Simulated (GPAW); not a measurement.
Runs of GPAW 26.7.0 on CuF. Symmetry: P4/mmm, No. 123, tetragonal system. The conventional cell has a = 2.294 Å, b = 2.294 Å, c = 3.172 Å, α = 90.00°, β = 90.00°, γ = 90.00°. Cu (site symmetry 4/mmm) is surrounded by 8 F at 2.27 Å and 4 Cu at 2.29 Å. F (site symmetry 4/mmm) has 8 Cu at 2.27 Å and 4 F at 2.29 Å as nearest neighbours. The cell was built by a generator and needn't be a form met in nature.

| task | level | potentials or basis | cell | k mesh | smearing | convergence | supercell | supercell k mesh | displacement | relaxed first | mesh quality | gap on the mesh (eV) | pressure (GPa) |
| --- | --- | --- | --- | --- | --- | --- | --- | --- | --- | --- | --- | --- | --- |
| phonons | PBEsol | PAW data sets generated in the run's folder for this functional, pw | atoms relaxed | 10 × 10 × 7 | fermi-dirac 0.05 eV | density=1e-06 eigenstates=1e-09 | 1 × 1 × 1 | 10 × 10 × 7 | 0.02 | ions | not flagged | none | 39.5 |
| electron localisation function | PBE | GPAW PAW data sets (gpaw-data 1.2.1), pw | P4/mmm, 10.43 Å³/atom | 7 × 7 × 5 | fermi-dirac 0.01 eV | - | - | - | - | - | coarse | none | (a) |
| phonons | PBEsol | PAW data sets generated in the run's folder for this functional, pw | atoms relaxed | 9 × 9 × 7 | fermi-dirac 0.05 eV | density=1e-06 eigenstates=1e-09 | 1 × 1 × 1 | 9 × 9 × 7 | 0.02 | ions | not flagged | none | -8.1 |
| Fermi surface | PBE+D4 | GPAW PAW data sets (gpaw-data 1.2.1), pw | P4/mmm, 10.43 Å³/atom | 7 × 7 × 5 | fermi-dirac 0.01 eV | - | - | - | - | - | coarse | none | 0.7 |

Alike in all rows: no spin polarisation; cutoff (eV) 680.

Question: Fill in the values left out.

Answer: (a) 4.0.

Caveats: some runs use coarse meshes; with this Cu data set, volumes or pressures lay over 1.5 % or 2 GPa off other programs in two to four cells of ten; the cutoff is short for stress and forces, so pressures can be off by a GPa or more; the run has no spin polarisation; semilocal functionals often make such compounds metallic where correlation or magnetic order opens a gap, which also shifts bond lengths; the cell is more than 3 GPa from zero pressure, which shifts response properties (some runs); some modes are imaginary (some runs); pairwise dispersion overbinds metals, which lowers pressure and volume (some runs).

A gap of «none» marks a metal or a gap under the smearing width.

Run times: 4 timed runs behind this took 13 s to 2.2 min of wall time each, on one thread of AMD EPYC 7R43 (Zen 3) or Arm Neoverse V1. The hosts were shared with other jobs.
